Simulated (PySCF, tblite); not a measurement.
# FGeHSe: diradical character

What do calculations give for the diradical character of FGeHSe (`[F][Ge][SeH]`)?

Programs: tblite 0.8.0 and PySCF 2.14.0, with routines of our own; each step states its level. All values are computed. Atoms count from 0.

## 1. The starting structure

4 atoms, charge 0, high-spin multiplicity 3; geometry from: distance geometry.

## 2. Relaxing the molecule with GFN2-xTB, multiplicity 3

Job settings and geometry (Å):

```
{"job": {"kind": "relax", "method": "GFN2-xTB"}, "charge": 0, "multiplicity": 3}
Ge     0.947200     0.697100     0.268100
F      2.233500    -0.348500    -0.280700
Se    -1.039000    -0.570100     0.362700
H     -2.141700     0.221500    -0.350100
```

Command:

```console
> OMP_NUM_THREADS=1 python exch_run.py task.json out
```

The driver reads the jobs from task.json and runs them one after another.

Standard output:

```text
step      E/eV     max force
  0    -281.10903    1.523
  1    -281.16407    0.961
  2    -281.22004    0.404
  3    -281.23181    0.411
  4    -281.24213    0.446
  5    -281.25470    0.436
  6    -281.26873    0.328
  7    -281.27941    0.301
  8    -281.28478    0.309
  9    -281.29045    0.301
 10    -281.30136    0.393
 11    -281.31344    0.359
 12    -281.33059    0.244
 13    -281.33412    0.123
 14    -281.33625    0.097
 15    -281.33663    0.092
 16    -281.33827    0.074
 17    -281.34025    0.076
 18    -281.34184    0.110
 19    -281.34271    0.073
 20    -281.34306    0.052
 21    -281.34322    0.045
 22    -281.34382    0.045
 23    -281.34474    0.069
 24    -281.34604    0.076
 25    -281.34686    0.048
 26    -281.34707    0.019
```

The steps of the relaxation:

```tsv
step	energy from step 0 (eV)	largest force (eV/Å)
0	0.0000	1.5232
1	-0.0550	0.9613
2	-0.1110	0.4038
3	-0.1228	0.4114
4	-0.1331	0.4456
5	-0.1457	0.4362
6	-0.1597	0.3279
7	-0.1704	0.3011
8	-0.1757	0.3091
9	-0.1814	0.3013
10	-0.1923	0.3934
11	-0.2044	0.3589
12	-0.2216	0.2439
13	-0.2251	0.1228
14	-0.2272	0.0975
15	-0.2276	0.0919
16	-0.2292	0.0741
17	-0.2312	0.0762
18	-0.2328	0.1103
19	-0.2337	0.0728
20	-0.2340	0.0522
21	-0.2342	0.0454
22	-0.2348	0.0453
23	-0.2357	0.0692
24	-0.2370	0.0765
25	-0.2378	0.0481
26	-0.2380	0.0189
```

Distances of close pairs at the start and the end, largest changes first:

```tsv
bond	before (Å)	after (Å)	change (Å)
Ge0–Se2	2.358	2.458	+0.100
Ge0–F1	1.746	1.844	+0.098
Se2–H3	1.533	1.592	+0.058
```

The final coordinates are the input of the step that follows.

## 3. Relaxing the molecule at PBE0-D3(BJ)/def2-SVP, multiplicity 3

Job settings and geometry (Å):

```
{"job": {"kind": "geom", "xc": "PBE0", "basis": "def2-SVP", "d3": "d3bj", "grid": 1, "mult": 3}, "charge": 0, "multiplicity": 3}
Ge     1.091273     0.729699     0.550979
F      2.101392    -0.362070    -0.539356
Se    -1.082374    -0.417208     0.539532
H     -2.089823     0.059124    -0.596863
```

Standard output:

```text
step   0  E = -4577.68847168  max force = 0.027613
step   1  E = -4577.69987431  max force = 0.011954
step   2  E = -4577.70325650  max force = 0.011419
step   3  E = -4577.70400568  max force = 0.001902
step   4  E = -4577.70411760  max force = 0.001050
step   5  E = -4577.70414112  max force = 0.000464
step   6  E = -4577.70414196  max force = 0.000377
optimisation converged
```

Wall time 54 s (1 thread of Arm Neoverse N1, shared host); peak memory 0.35 GiB.

The steps of the relaxation:

```tsv
step	energy from step 0 (eV)	largest force component (eV/Å)
0	0.0000	1.4199
1	-0.3103	0.6147
2	-0.4023	0.5872
3	-0.4227	0.0978
4	-0.4257	0.0540
5	-0.4264	0.0239
6	-0.4264	0.0194
```

Close pairs (by a distance rule), those that changed most:

```tsv
bond	before (Å)	after (Å)	change (Å)
Se2–H3	1.592	1.482	-0.110
Ge0–Se2	2.458	2.359	-0.099
Ge0–F1	1.844	1.758	-0.087
```

The final coordinates are the input of the step that follows.

```tsv
at the end point	value
point group (found at 0.08 Å tolerance)	C1
dipole moment (D)	n/a
⟨S²⟩	2.007
```

## 4. Optimising the geometry at PBE0-D3(BJ)/def2-SVP, multiplicity 1 (broken symmetry allowed)

Job settings and geometry (Å):

```
{"job": {"kind": "geom", "xc": "PBE0", "basis": "def2-SVP", "d3": "d3bj", "grid": 1, "mult": 1, "from_first": true, "bs": true}, "charge": 0, "multiplicity": 1}
Ge     0.909037     0.594824     0.366996
F      2.155407    -0.245948    -0.543514
Se    -1.185386    -0.448925     0.663256
H     -1.858590     0.109594    -0.532446
```

Standard output:

```text
step   0  E = -4577.76244800  max force = 0.030607
step   1  E = -4577.77045256  max force = 0.010483
step   2  E = -4577.77331761  max force = 0.001563
step   3  E = -4577.77398385  max force = 0.002471
step   4  E = -4577.77702261  max force = 0.005112
step   5  E = -4577.78534327  max force = 0.006010
step   6  E = -4577.78856177  max force = 0.002641
step   7  E = -4577.78956263  max force = 0.002035
step   8  E = -4577.78959756  max force = 0.000409
step   9  E = -4577.78960001  max force = 0.000180
optimisation converged
```

Wall time 74 s (1 thread of Arm Neoverse N1, shared host); peak memory 0.35 GiB.

The steps of the relaxation:

```tsv
step	energy from step 0 (eV)	largest force component (eV/Å)
0	0.0000	1.5739
1	-0.2178	0.5391
2	-0.2958	0.0804
3	-0.3139	0.1271
4	-0.3966	0.2629
5	-0.6230	0.3090
6	-0.7106	0.1358
7	-0.7378	0.1046
8	-0.7388	0.0210
9	-0.7388	0.0093
```

Distances of close pairs at the start and the end, largest changes first:

```tsv
bond	before (Å)	after (Å)	change (Å)
Ge0–Se2	2.359	2.381	+0.022
Se2–H3	1.482	1.472	-0.010
Ge0–F1	1.758	1.763	+0.005
```

Where it ended (Å):

```tsv
atom	x (Å)	y (Å)	z (Å)
Ge0	1.09314	0.32965	0.80277
F1	1.39810	-0.04038	-0.89350
Se2	-1.26806	0.02828	0.73811
H3	-1.20271	-0.30800	-0.69309
```

```tsv
at the end point	value
point group (found at 0.08 Å tolerance)	Cs
dipole moment (D)	n/a
⟨S²⟩	0.000
```

## 5. Diradical character: CASSCF and SC-NEVPT2/def2-SVP (2,2), geometry of multiplicity 3

Job settings and geometry (Å):

```
{"job": {"kind": "cas", "basis": "def2-SVP", "active": "magnetic"}, "charge": 0, "high_spin_multiplicity": 3}
Ge     0.909037     0.594824     0.366996
F      2.155407    -0.245948    -0.543514
Se    -1.185386    -0.448925     0.663256
H     -1.858590     0.109594    -0.532446
```

Method: CASSCF and SC-NEVPT2/def2-SVP spin states, gas phase.

Standard output:

```text
start orbitals: natural orbitals of the high-spin HF determinant (converged)
active space: 2 electrons in 2 orbitals, 37 closed; orbitals optimised for multiplicities 3 1
macro   0  E = -4574.5986037254  dE =  0.000e+00  |g| = 1.168e-01
macro   1  E = -4574.6008570835  dE = -2.253e-03  |g| = 4.446e-02
macro   2  E = -4574.6014356350  dE = -5.786e-04  |g| = 2.673e-02
macro   3  E = -4574.6015866280  dE = -1.510e-04  |g| = 1.288e-02
macro   4  E = -4574.6016243474  dE = -3.772e-05  |g| = 5.529e-03
macro   5  E = -4574.6016284683  dE = -4.121e-06  |g| = 2.619e-03
macro   6  E = -4574.6016290241  dE = -5.558e-07  |g| = 1.066e-03
macro   7  E = -4574.6016290974  dE = -7.329e-08  |g| = 2.530e-04
CASSCF converged, mean energy = -4574.6016290974
2S+1 = 3  root 0  E(CAS) = -4574.57496769  E(NEVPT2) = -4575.19001120  occupations 1.000 1.000
2S+1 = 1  root 0  E(CAS) = -4574.62829051  E(NEVPT2) = -4575.24986644  occupations 1.920 0.080
2S+1 = 1  root 1  E(CAS) = -4574.46426053  E(NEVPT2) = -4575.13608449  occupations 1.018 0.982
2S+1 = 1  root 2  E(CAS) = -4574.34586523  E(NEVPT2) = -4575.00862169  occupations 1.920 0.080
D(spin-spin) = -0.1890 cm-1, E/D = 0.136
D(spin-orbit) = -2.0917 cm-1, D(total) = -1.9631 cm-1, E/D = 0.042
```

Run time: 5.9 s. Hardware: 1 thread of Arm Neoverse N1, shared host; peak memory 0.35 GiB.

From this job:

```tsv
quantity	value
low less high spin (NEVPT2)	-37.6 kcal/mol
diradical index y0	0.08
zero-field D	-1.963 cm⁻¹
```

Mulliken spin populations of the high-spin state:

```tsv
atom	value (e)
Ge0	1.74
F1	0.06
Se2	0.18
H3	0.01
```

## 6. Diradical character: CASSCF and SC-NEVPT2/def2-SVP (4,4), geometry of multiplicity 3

Job settings and geometry (Å):

```
{"job": {"kind": "cas", "basis": "def2-SVP", "active": "natural", "max": 4, "thr": 0.006, "orbitals": "high"}, "charge": 0, "high_spin_multiplicity": 3}
Ge     0.909037     0.594824     0.366996
F      2.155407    -0.245948    -0.543514
Se    -1.185386    -0.448925     0.663256
H     -1.858590     0.109594    -0.532446
```

Level: CASSCF and SC-NEVPT2/def2-SVP spin states, gas phase.

Standard output:

```text
start orbitals: natural orbitals of the high-spin HF determinant (converged)
active space: 4 electrons in 4 orbitals, 36 closed; orbitals optimised for multiplicities 3
macro   0  E = -4574.5875047021  dE =  0.000e+00  |g| = 2.987e-02
macro   1  E = -4574.5889538492  dE = -1.449e-03  |g| = 1.757e-02
macro   2  E = -4574.5897683920  dE = -8.145e-04  |g| = 2.413e-02
macro   3  E = -4574.5901592833  dE = -3.909e-04  |g| = 6.590e-03
macro   4  E = -4574.5902361457  dE = -7.686e-05  |g| = 3.547e-03
macro   5  E = -4574.5903642219  dE = -1.281e-04  |g| = 6.698e-03
macro   6  E = -4574.5904042491  dE = -4.003e-05  |g| = 6.659e-03
macro   7  E = -4574.5904498972  dE = -4.565e-05  |g| = 3.327e-03
macro   8  E = -4574.5904568092  dE = -6.912e-06  |g| = 2.508e-03
macro   9  E = -4574.5904590819  dE = -2.273e-06  |g| = 8.289e-04
macro  10  E = -4574.5904602851  dE = -1.203e-06  |g| = 8.053e-04
macro  11  E = -4574.5904611839  dE = -8.987e-07  |g| = 8.075e-04
macro  12  E = -4574.5904617207  dE = -5.368e-07  |g| = 6.049e-04
macro  13  E = -4574.5904619468  dE = -2.262e-07  |g| = 3.143e-04
macro  14  E = -4574.5904620096  dE = -6.271e-08  |g| = 1.523e-04
CASSCF converged, mean energy = -4574.5904620096
2S+1 = 3  root 0  E(CAS) = -4574.59046201  E(NEVPT2) = -4575.19405563  occupations 1.973 1.001 1.000 0.026
2S+1 = 3  root 1  E(CAS) = -4574.39515243  E(NEVPT2) = -4575.02270433  occupations 1.739 1.122 0.963 0.176
2S+1 = 1  root 0  E(CAS) = -4574.63376423  E(NEVPT2) = -4575.24965673  occupations 1.982 1.927 0.068 0.023
2S+1 = 1  root 1  E(CAS) = -4574.52367205  E(NEVPT2) = -4575.14777806  occupations 1.968 1.110 0.889 0.032
2S+1 = 1  root 2  E(CAS) = -4574.39391960  E(NEVPT2) = -4575.02436104  occupations 1.955 1.916 0.120 0.009
D(spin-spin) = -0.1393 cm-1, E/D = 0.268
D(spin-orbit) = -4.5339 cm-1, D(total) = -4.4156 cm-1, E/D = 0.030
```

Wall time 4.3 s (1 thread of Arm Neoverse N1, shared host); peak memory 0.35 GiB.

J and the spin gap of this run are not to be taken as properties: the orbitals were optimised for multiplicity 3 alone, so the other state lies too high.

## 7. Diradical character: HF/def2-SVP, geometry of multiplicity 3

Job settings and geometry (Å):

```
{"job": {"kind": "bs", "xc": "HF", "basis": "def2-SVP", "rks": true, "grid": 1}, "charge": 0, "high_spin_multiplicity": 3}
Ge     0.909037     0.594824     0.366996
F      2.155407    -0.245948    -0.543514
Se    -1.185386    -0.448925     0.663256
H     -1.858590     0.109594    -0.532446
```

Method: HF/def2-SVP high-spin, broken-symmetry and restricted single points, gas phase.

Standard output:

```text
high-spin state, multiplicity 3
final grid: 43088 points
cycle   1  E = -4574.4938847922  dE = -1.577e+00  |g| = 3.945e-01  |ddm| = 1.703e+00
cycle   2  E = -4574.5504984464  dE = -5.661e-02  |g| = 2.816e-01  |ddm| = 5.581e-01
cycle   3  E = -4574.5778573436  dE = -2.736e-02  |g| = 4.065e-02  |ddm| = 1.950e-01
cycle   4  E = -4574.5809471798  dE = -3.090e-03  |g| = 1.643e-02  |ddm| = 1.179e-01
cycle   5  E = -4574.5817009520  dE = -7.538e-04  |g| = 8.168e-03  |ddm| = 5.966e-02
cycle   6  E = -4574.5819731004  dE = -2.721e-04  |g| = 5.434e-03  |ddm| = 3.690e-02
cycle   7  E = -4574.5820943291  dE = -1.212e-04  |g| = 3.321e-03  |ddm| = 2.625e-02
cycle   8  E = -4574.5821604374  dE = -6.611e-05  |g| = 1.699e-03  |ddm| = 2.550e-02
cycle   9  E = -4574.5821787509  dE = -1.831e-05  |g| = 5.724e-04  |ddm| = 1.643e-02
cycle  10  E = -4574.5821805546  dE = -1.804e-06  |g| = 2.358e-04  |ddm| = 4.904e-03
cycle  11  E = -4574.5821808233  dE = -2.687e-07  |g| = 1.333e-04  |ddm| = 1.385e-03
cycle  12  E = -4574.5821809131  dE = -8.976e-08  |g| = 7.905e-05  |ddm| = 8.425e-04
cycle  13  E = -4574.5821809454  dE = -3.231e-08  |g| = 3.826e-05  |ddm| = 5.764e-04
cycle  14  E = -4574.5821809516  dE = -6.239e-09  |g| = 1.771e-05  |ddm| = 2.517e-04
converged SCF energy = -4574.5821809516

broken-symmetry state, M_S = 0, start: spins of the second site flipped
final grid: 22520 points
cycle   1  E = -4574.5958461049  dE = -3.749e-02  |g| = 6.096e-02  |ddm| = 3.439e-01
cycle   2  E = -4574.6081770551  dE = -1.233e-02  |g| = 3.683e-02  |ddm| = 1.920e-01
cycle   3  E = -4574.6151011629  dE = -6.924e-03  |g| = 2.333e-02  |ddm| = 1.828e-01
cycle   4  E = -4574.6174393171  dE = -2.338e-03  |g| = 1.482e-02  |ddm| = 1.078e-01
cycle   5  E = -4574.6190775574  dE = -1.638e-03  |g| = 7.051e-03  |ddm| = 1.329e-01
cycle   6  E = -4574.6194815024  dE = -4.039e-04  |g| = 4.128e-03  |ddm| = 7.039e-02
cycle   7  E = -4574.6196101805  dE = -1.287e-04  |g| = 2.286e-03  |ddm| = 4.175e-02
cycle   8  E = -4574.6196602414  dE = -5.006e-05  |g| = 9.719e-04  |ddm| = 3.426e-02
cycle   9  E = -4574.6196687116  dE = -8.470e-06  |g| = 3.628e-04  |ddm| = 1.765e-02
cycle  10  E = -4574.6196691486  dE = -4.370e-07  |g| = 1.610e-04  |ddm| = 3.399e-03
cycle  11  E = -4574.6196692098  dE = -6.119e-08  |g| = 7.443e-05  |ddm| = 1.055e-03
cycle  12  E = -4574.6196692352  dE = -2.546e-08  |g| = 2.863e-05  |ddm| = 6.153e-04
cycle  13  E = -4574.6196692394  dE = -4.162e-09  |g| = 1.385e-05  |ddm| = 3.685e-04
converged SCF energy = -4574.6196692394

<S^2> high spin = 2.0212, broken symmetry = 0.2114
E(HS) - E(BS) = 8227.73 cm-1
J_noodleman = -8227.73 cm-1
J_unprojected = -4113.86 cm-1
J_yamaguchi = -4546.17 cm-1

restricted closed-shell singlet
final grid: 22520 points
cycle   1  E = -4574.6179107969  dE = -6.276e-03  |g| = 4.804e-02  |ddm| = 2.841e-01
cycle   2  E = -4574.6185795783  dE = -6.688e-04  |g| = 2.492e-02  |ddm| = 7.777e-02
cycle   3  E = -4574.6187159986  dE = -1.364e-04  |g| = 7.399e-03  |ddm| = 2.367e-02
cycle   4  E = -4574.6187707160  dE = -5.472e-05  |g| = 2.422e-03  |ddm| = 2.161e-02
cycle   5  E = -4574.6187757050  dE = -4.989e-06  |g| = 9.946e-04  |ddm| = 5.927e-03
cycle   6  E = -4574.6187769904  dE = -1.285e-06  |g| = 4.500e-04  |ddm| = 3.559e-03
cycle   7  E = -4574.6187772992  dE = -3.087e-07  |g| = 1.803e-04  |ddm| = 1.809e-03
cycle   8  E = -4574.6187773778  dE = -7.859e-08  |g| = 6.480e-05  |ddm| = 1.085e-03
cycle   9  E = -4574.6187773855  dE = -7.711e-09  |g| = 2.775e-05  |ddm| = 3.279e-04
converged SCF energy = -4574.6187773855
```

Run time: 3.1 s. Hardware: 1 thread of Arm Neoverse N1, shared host; peak memory 0.35 GiB.

J and the spin gap of this run are not to be taken as properties: the broken-symmetry state has ⟨S²⟩ 0.21 where antiparallel sites give about 1.0, so the electrons meant to stay apart are largely paired.

Key values:

```tsv
quantity	value
closed shell less high spin	-23.0 kcal/mol
```

## 8. Diradical character: M06-2X/def2-SVP, geometry of multiplicity 3

Job settings and geometry (Å):

```
{"job": {"kind": "bs", "xc": "M06-2X", "basis": "def2-SVP", "rks": true, "grid": 2}, "charge": 0, "high_spin_multiplicity": 3}
Ge     0.909037     0.594824     0.366996
F      2.155407    -0.245948    -0.543514
Se    -1.185386    -0.448925     0.663256
H     -1.858590     0.109594    -0.532446
```

Method: M06-2X/def2-SVP high-spin, broken-symmetry and restricted single points, gas phase.

Standard output:

```text
high-spin state, multiplicity 3
final grid: 43088 points
cycle   1  E = -4578.3401712644  dE = -1.087e-02  |g| = 5.621e-02  |ddm| = 2.333e-01
cycle   2  E = -4578.3405094081  dE = -3.381e-04  |g| = 5.735e-02  |ddm| = 9.118e-02
cycle   3  E = -4578.3416451839  dE = -1.136e-03  |g| = 9.187e-03  |ddm| = 4.154e-02
cycle   4  E = -4578.3416862067  dE = -4.102e-05  |g| = 3.130e-03  |ddm| = 1.008e-02
cycle   5  E = -4578.3416969843  dE = -1.078e-05  |g| = 1.041e-03  |ddm| = 7.756e-03
cycle   6  E = -4578.3416991143  dE = -2.130e-06  |g| = 4.674e-04  |ddm| = 3.341e-03
cycle   7  E = -4578.3417000066  dE = -8.923e-07  |g| = 2.145e-04  |ddm| = 2.592e-03
cycle   8  E = -4578.3417003315  dE = -3.249e-07  |g| = 1.079e-04  |ddm| = 1.977e-03
cycle   9  E = -4578.3417003816  dE = -5.008e-08  |g| = 4.620e-05  |ddm| = 8.052e-04
cycle  10  E = -4578.3417003886  dE = -7.016e-09  |g| = 2.015e-05  |ddm| = 2.972e-04
converged SCF energy = -4578.3417003886

broken-symmetry state, M_S = 0, start: spins of the second site flipped
final grid: 43088 points
cycle   1  E = -4578.3730522036  dE = -4.584e-02  |g| = 6.453e-02  |ddm| = 5.396e-01
cycle   2  E = -4578.3848850201  dE = -1.183e-02  |g| = 4.448e-02  |ddm| = 2.682e-01
cycle   3  E = -4578.3884751618  dE = -3.590e-03  |g| = 2.585e-02  |ddm| = 1.160e-01
cycle   4  E = -4578.3919093099  dE = -3.434e-03  |g| = 1.438e-02  |ddm| = 1.614e-01
cycle   5  E = -4578.3933489771  dE = -1.440e-03  |g| = 1.085e-02  |ddm| = 1.104e-01
cycle   6  E = -4578.3941174310  dE = -7.685e-04  |g| = 7.138e-03  |ddm| = 8.880e-02
cycle   7  E = -4578.3946201480  dE = -5.027e-04  |g| = 4.424e-03  |ddm| = 9.244e-02
cycle   8  E = -4578.3948231320  dE = -2.030e-04  |g| = 2.958e-03  |ddm| = 6.009e-02
cycle   9  E = -4578.3949619462  dE = -1.388e-04  |g| = 1.883e-03  |ddm| = 6.697e-02
cycle  10  E = -4578.3950171732  dE = -5.523e-05  |g| = 9.560e-04  |ddm| = 4.893e-02
cycle  11  E = -4578.3950364048  dE = -1.923e-05  |g| = 4.315e-04  |ddm| = 3.715e-02
cycle  12  E = -4578.3950392509  dE = -2.846e-06  |g| = 1.918e-04  |ddm| = 1.693e-02
cycle  13  E = -4578.3950394174  dE = -1.666e-07  |g| = 5.707e-05  |ddm| = 5.530e-03
cycle  14  E = -4578.3950394258  dE = -8.405e-09  |g| = 2.759e-05  |ddm| = 8.480e-04
converged SCF energy = -4578.3950394258

<S^2> high spin = 2.0072, broken symmetry = 0.0000
E(HS) - E(BS) = 11706.57 cm-1
J_noodleman = -11706.57 cm-1
J_unprojected = -5853.28 cm-1
J_yamaguchi = -5832.35 cm-1

restricted closed-shell singlet
final grid: 43088 points
cycle   1  E = -4578.3928441981  dE = -5.254e-03  |g| = 9.723e-02  |ddm| = 3.612e-01
cycle   2  E = -4578.3933614526  dE = -5.173e-04  |g| = 9.406e-02  |ddm| = 2.160e-01
cycle   3  E = -4578.3950256574  dE = -1.664e-03  |g| = 7.833e-03  |ddm| = 9.491e-02
cycle   4  E = -4578.3950368165  dE = -1.116e-05  |g| = 3.051e-03  |ddm| = 8.562e-03
cycle   5  E = -4578.3950389666  dE = -2.150e-06  |g| = 1.061e-03  |ddm| = 3.273e-03
cycle   6  E = -4578.3950393701  dE = -4.035e-07  |g| = 2.811e-04  |ddm| = 1.732e-03
cycle   7  E = -4578.3950394175  dE = -4.738e-08  |g| = 7.270e-05  |ddm| = 6.345e-04
cycle   8  E = -4578.3950394250  dE = -7.534e-09  |g| = 3.325e-05  |ddm| = 3.077e-04
converged SCF energy = -4578.3950394250
```

It took 21 s on 1 thread of Arm Neoverse N1, shared host; peak memory 0.37 GiB.

The broken-symmetry state collapsed to a closed shell, so its J has no meaning.

Key values:

```tsv
quantity	value
closed shell less high spin	-33.5 kcal/mol
```

## 9. Diradical character: TPSS/def2-SVP, geometry of multiplicity 3

Job settings and geometry (Å):

```
{"job": {"kind": "bs", "xc": "TPSS", "basis": "def2-SVP", "rks": true, "grid": 2}, "charge": 0, "high_spin_multiplicity": 3}
Ge     0.909037     0.594824     0.366996
F      2.155407    -0.245948    -0.543514
Se    -1.185386    -0.448925     0.663256
H     -1.858590     0.109594    -0.532446
```

With the program's defaults for keys left out, this is: TPSS/def2-SVP high-spin, broken-symmetry and restricted single points, gas phase.

Standard output:

```text
high-spin state, multiplicity 3
final grid: 43088 points
cycle   1  E = -4578.2405334716  dE = -2.237e-02  |g| = 2.698e-01  |ddm| = 6.169e-01
cycle   2  E = -4578.1930243711  dE =  4.751e-02  |g| = 4.411e-01  |ddm| = 4.964e-01
cycle   3  E = -4578.2590236665  dE = -6.600e-02  |g| = 1.056e-01  |ddm| = 3.650e-01
cycle   4  E = -4578.2618189688  dE = -2.795e-03  |g| = 2.127e-02  |ddm| = 8.252e-02
cycle   5  E = -4578.2619541321  dE = -1.352e-04  |g| = 1.242e-02  |ddm| = 4.756e-02
cycle   6  E = -4578.2620736548  dE = -1.195e-04  |g| = 2.399e-03  |ddm| = 2.381e-02
cycle   7  E = -4578.2620756636  dE = -2.009e-06  |g| = 5.426e-04  |ddm| = 2.655e-03
cycle   8  E = -4578.2620758678  dE = -2.042e-07  |g| = 1.629e-04  |ddm| = 9.549e-04
cycle   9  E = -4578.2620758891  dE = -2.128e-08  |g| = 8.173e-05  |ddm| = 3.941e-04
cycle  10  E = -4578.2620758928  dE = -3.725e-09  |g| = 2.521e-05  |ddm| = 1.589e-04
converged SCF energy = -4578.2620758928

broken-symmetry state, M_S = 0, start: spins of the second site flipped
final grid: 43088 points
cycle   1  E = -4578.3092703416  dE = -5.952e-02  |g| = 1.059e-01  |ddm| = 1.130e+00
cycle   2  E = -4578.2936028243  dE =  1.567e-02  |g| = 1.926e-01  |ddm| = 4.650e-01
cycle   3  E = -4578.3196722645  dE = -2.607e-02  |g| = 2.281e-02  |ddm| = 3.146e-01
cycle   4  E = -4578.3202385054  dE = -5.662e-04  |g| = 1.376e-02  |ddm| = 6.862e-02
cycle   5  E = -4578.3204675450  dE = -2.290e-04  |g| = 1.088e-02  |ddm| = 4.367e-02
cycle   6  E = -4578.3206511154  dE = -1.836e-04  |g| = 5.325e-03  |ddm| = 4.181e-02
cycle   7  E = -4578.3207492462  dE = -9.813e-05  |g| = 1.729e-03  |ddm| = 4.732e-02
cycle   8  E = -4578.3207642087  dE = -1.496e-05  |g| = 7.823e-04  |ddm| = 2.376e-02
cycle   9  E = -4578.3207649673  dE = -7.587e-07  |g| = 2.246e-04  |ddm| = 3.771e-03
cycle  10  E = -4578.3207650167  dE = -4.940e-08  |g| = 8.068e-05  |ddm| = 6.804e-04
cycle  11  E = -4578.3207650227  dE = -5.997e-09  |g| = 2.217e-05  |ddm| = 2.768e-04
converged SCF energy = -4578.3207650227

<S^2> high spin = 2.0044, broken symmetry = 0.0000
E(HS) - E(BS) = 12880.78 cm-1
J_noodleman = -12880.78 cm-1
J_unprojected = -6440.39 cm-1
J_yamaguchi = -6426.15 cm-1

restricted closed-shell singlet
final grid: 43088 points
cycle   1  E = -4578.2951473863  dE =  1.540e-02  |g| = 2.863e-01  |ddm| = 6.490e-01
cycle   2  E = -4578.2449979520  dE =  5.015e-02  |g| = 5.240e-01  |ddm| = 1.062e+00
cycle   3  E = -4578.3195868262  dE = -7.459e-02  |g| = 6.593e-02  |ddm| = 6.481e-01
cycle   4  E = -4578.3205282775  dE = -9.415e-04  |g| = 3.483e-02  |ddm| = 1.035e-01
cycle   5  E = -4578.3207600237  dE = -2.317e-04  |g| = 5.528e-03  |ddm| = 3.109e-02
cycle   6  E = -4578.3207646743  dE = -4.651e-06  |g| = 1.241e-03  |ddm| = 4.644e-03
cycle   7  E = -4578.3207650041  dE = -3.298e-07  |g| = 2.213e-04  |ddm| = 1.862e-03
cycle   8  E = -4578.3207650197  dE = -1.565e-08  |g| = 8.888e-05  |ddm| = 5.077e-04
cycle   9  E = -4578.3207650230  dE = -3.305e-09  |g| = 1.802e-05  |ddm| = 1.889e-04
converged SCF energy = -4578.3207650230
```

Wall time 26 s (1 thread of Arm Neoverse N1, shared host); peak memory 0.38 GiB.

The broken-symmetry state collapsed to a closed shell, so its J has no meaning.

Key values:

```tsv
quantity	value
closed shell less high spin	-36.8 kcal/mol
```

(Continued in part 2 of 3.)
